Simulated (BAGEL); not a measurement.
# ROHF/cc-pVDZ (density fitting with qzvpp-jkfit) run of C2H5Ge (SMILES C=[CH][GeH2])

Aim: the vertical doublet–quartet gap of C2H5Ge at ROHF/cc-pVDZ (density fitting with qzvpp-jkfit), from 2 runs. 

The calculation is run with BAGEL 1.2.2.

3 further runs of the same task are left out: 2 that didn't finish, 1 set aside as unsound or not needed.

## 1. The molecule

C2H5Ge: 8 atoms, total charge 0, spin state doublet. SMILES: `C=[CH][GeH2]`. The coordinates come from a PBE0-D4/def2-TZVP relaxation.

Bond lengths: C1–C2 1.334 Å, C2–Ge3 1.920 Å, C1–H4 1.086 Å, C1–H5 1.086 Å, C2–H6 1.088 Å, Ge3–H7 1.542 Å, Ge3–H8 1.541 Å. Angles: C1–C2–Ge3 123.7°, C1–C2–H6 118.9°, Ge3–C2–H6 117.3°, C2–C1–H4 121.8°, C2–C1–H5 122.0°, C2–Ge3–H7 111.3°, C2–Ge3–H8 112.6°, H4–C1–H5 116.2°, H7–Ge3–H8 112.0°.

## 2. The energy at ROHF/cc-pVDZ (density fitting with qzvpp-jkfit)

calc.json

```json
{ "bagel" : [

{
  "title" : "molecule",
  "basis" : "cc-pvdz.json",
  "df_basis" : "qzvpp-jkfit",
  "angstrom" : true,
  "geometry" : [
    { "atom" : "C", "xyz" : [      -0.562400,       1.104100,      -0.571700 ] },
    { "atom" : "C", "xyz" : [      -0.575500,       0.045900,       0.240700 ] },
    { "atom" : "Ge", "xyz" : [       0.997800,      -0.936200,       0.736800 ] },
    { "atom" : "H", "xyz" : [      -1.466900,       1.660800,      -0.800200 ] },
    { "atom" : "H", "xyz" : [       0.348900,       1.453200,      -1.048800 ] },
    { "atom" : "H", "xyz" : [      -1.514500,      -0.250800,       0.702400 ] },
    { "atom" : "H", "xyz" : [       2.146200,      -0.697600,      -0.264000 ] },
    { "atom" : "H", "xyz" : [       0.718400,      -2.436500,       0.948900 ] }
  ]
},

{ "title" : "rohf", "nopen" : 1 },

{ "title" : "print", "file" : "orbitals.molden", "orbitals" : true }

]}
```

The basis set cc-pVDZ is read from a file made from the Basis Set Exchange's data (not shown).

Run with:

```sh
$ BAGEL_NUM_THREADS=1 BAGEL calc.json > calc.out
```

Log:

```text
* using 1 threads per process

  ===============================================================
  ===============================================================

  *** Geometry ***

  { "atom" : "C", "xyz" : [     -1.062782,      2.086447,     -1.080356 ] },
  { "atom" : "C", "xyz" : [     -1.087537,      0.086738,      0.454857 ] },
  { "atom" : "Ge", "xyz" : [      1.885569,     -1.769162,      1.392350 ] },
  { "atom" : "H", "xyz" : [     -2.772039,      3.138457,     -1.512159 ] },
  { "atom" : "H", "xyz" : [      0.659325,      2.746150,     -1.981945 ] },
  { "atom" : "H", "xyz" : [     -2.861990,     -0.473943,      1.327344 ] },
  { "atom" : "H", "xyz" : [      4.055730,     -1.318273,     -0.498888 ] },
  { "atom" : "H", "xyz" : [      1.357579,     -4.604318,      1.793161 ] },

  Number of auxiliary basis functions:      506

  Since a DF basis is specified, we compute 2- and 3-index integrals:
    o Being stored without compression. Storage requirement is 0.026 GB

  Number of basis functions:       80
  Number of electrons      :       49

    * METHOD: MOLECULE                             0.28

  *** Open-shell HF ***

  === Nuclear Repulsion ===
   159.7792549113

      * DIIS with orbital gradients will be used.

  === ROHF iteration (cc-pvdz.json) ===
      0      -2153.74693709          0.03027374           0.14
      1      -2153.86572806          0.01892749           0.13
      2      -2153.90368734          0.00930405           0.13
      3      -2153.91691266          0.00184939           0.13
      4      -2153.91919487          0.00071186           0.13
      5      -2153.91971964          0.00034373           0.13
      6      -2153.91982820          0.00007564           0.14
      7      -2153.91987298          0.00002445           0.13
      8      -2153.91987489          0.00000961           0.13
      9      -2153.91987584          0.00000275           0.14
     10      -2153.91987606          0.00000116           0.14
     11      -2153.91987619          0.00000049           0.14
     12      -2153.91987622          0.00000022           0.14
     13      -2153.91987624          0.00000007           0.14
     14      -2153.91987626          0.00000002           0.14
     15      -2153.91987626          0.00000001           0.14
    * SCF iteration converged.

    * S^2 (ROHF) is 0.7500

    * Permanent dipole moment:
           (    0.208358,    -0.206750,     0.074636) a.u.

    * METHOD: ROHF                                 2.39

    * METHOD: PRINT                                0.02

  ===============================================================
```

It took 2.8 s on 1 thread of Arm Neoverse V1, shared host; peak memory 0.12 GiB.

## 3. The quartet at the same level

calc.json

```json
{ "bagel": [

{
  "title": "molecule",
  "basis": "cc-pvdz.json",
  "df_basis": "qzvpp-jkfit",
  "angstrom": true,
  "geometry": [
    { "atom": "C", "xyz": [   -0.562400,    1.104100,   -0.571700 ] },
    { "atom": "C", "xyz": [   -0.575500,    0.045900,    0.240700 ] },
    { "atom": "Ge", "xyz": [    0.997800,   -0.936200,    0.736800 ] },
    { "atom": "H", "xyz": [   -1.466900,    1.660800,   -0.800200 ] },
    { "atom": "H", "xyz": [    0.348900,    1.453200,   -1.048800 ] },
    { "atom": "H", "xyz": [   -1.514500,   -0.250800,    0.702400 ] },
    { "atom": "H", "xyz": [    2.146200,   -0.697600,   -0.264000 ] },
    { "atom": "H", "xyz": [    0.718400,   -2.436500,    0.948900 ] }
  ]
},
{ "title": "rohf", "nopen": 3 },
{ "title": "print", "file": "orbitals.molden", "orbitals": true }

]}
```

The basis set cc-pVDZ is read from a file made from the Basis Set Exchange's data (not shown).

Run with:

```sh
$ BAGEL_NUM_THREADS=1 BAGEL calc.json > calc.out
```

Log:

```text
* using 1 threads per process

  ===============================================================
  ===============================================================

  *** Geometry ***

  { "atom" : "C", "xyz" : [     -1.062782,      2.086447,     -1.080356 ] },
  { "atom" : "C", "xyz" : [     -1.087537,      0.086738,      0.454857 ] },
  { "atom" : "Ge", "xyz" : [      1.885569,     -1.769162,      1.392350 ] },
  { "atom" : "H", "xyz" : [     -2.772039,      3.138457,     -1.512159 ] },
  { "atom" : "H", "xyz" : [      0.659325,      2.746150,     -1.981945 ] },
  { "atom" : "H", "xyz" : [     -2.861990,     -0.473943,      1.327344 ] },
  { "atom" : "H", "xyz" : [      4.055730,     -1.318273,     -0.498888 ] },
  { "atom" : "H", "xyz" : [      1.357579,     -4.604318,      1.793161 ] },

  Number of auxiliary basis functions:      506

  Since a DF basis is specified, we compute 2- and 3-index integrals:
    o Being stored without compression. Storage requirement is 0.026 GB

  Number of basis functions:       80
  Number of electrons      :       49

    * METHOD: MOLECULE                             0.28

  *** Open-shell HF ***

  === Nuclear Repulsion ===
   159.7792549113

      * DIIS with orbital gradients will be used.

  === ROHF iteration (cc-pvdz.json) ===
      0      -2153.52658607          0.02957261           0.14
      1      -2153.64145292          0.01611150           0.14
      2      -2153.68206821          0.00889594           0.14
      3      -2153.70489557          0.00492645           0.14
      4      -2153.72418899          0.00481066           0.14
      5      -2153.75361407          0.00396899           0.14
      6      -2153.77676996          0.00199955           0.14
      7      -2153.77914903          0.00076686           0.14
      8      -2153.77976931          0.00027504           0.14
      9      -2153.77987566          0.00014492           0.14
     10      -2153.77990008          0.00009202           0.14
     11      -2153.77990550          0.00004065           0.13
     12      -2153.77990791          0.00001902           0.14
     13      -2153.77990842          0.00000678           0.13
     14      -2153.77990837          0.00000348           0.14
     15      -2153.77990832          0.00000160           0.14
     16      -2153.77990827          0.00000065           0.14
     17      -2153.77990828          0.00000035           0.13
     18      -2153.77990829          0.00000018           0.14
     19      -2153.77990830          0.00000008           0.14
     20      -2153.77990830          0.00000005           0.13
     21      -2153.77990830          0.00000003           0.13
     22      -2153.77990830          0.00000002           0.14
     23      -2153.77990830          0.00000001           0.13
    * SCF iteration converged.

    * S^2 (ROHF) is 3.7500

    * Permanent dipole moment:
           (    0.302769,    -0.165320,     0.047379) a.u.

    * METHOD: ROHF                                 3.51

    * METHOD: PRINT                                0.02

  ===============================================================
```

It took 4.2 s on 1 thread of Arm Neoverse V1, shared host; peak memory 0.12 GiB.

## 4. What came out

At ROHF/cc-pVDZ (density fitting with qzvpp-jkfit):

| quantity | value |
| --- | --- |
| doublet: total energy | -2153.91988 Eh |
| doublet: dipole moment | 0.77 D |
| doublet: ⟨S²⟩ | 0.750 |
| quartet: total energy | -2153.77991 Eh |
| quartet: dipole moment | 0.89 D |
| quartet: ⟨S²⟩ | 3.750 |
| vertical energy of the quartet above the doublet | 3.809 eV |

At this shape the quartet lies 3.81 eV (367 kJ/mol) above the doublet.
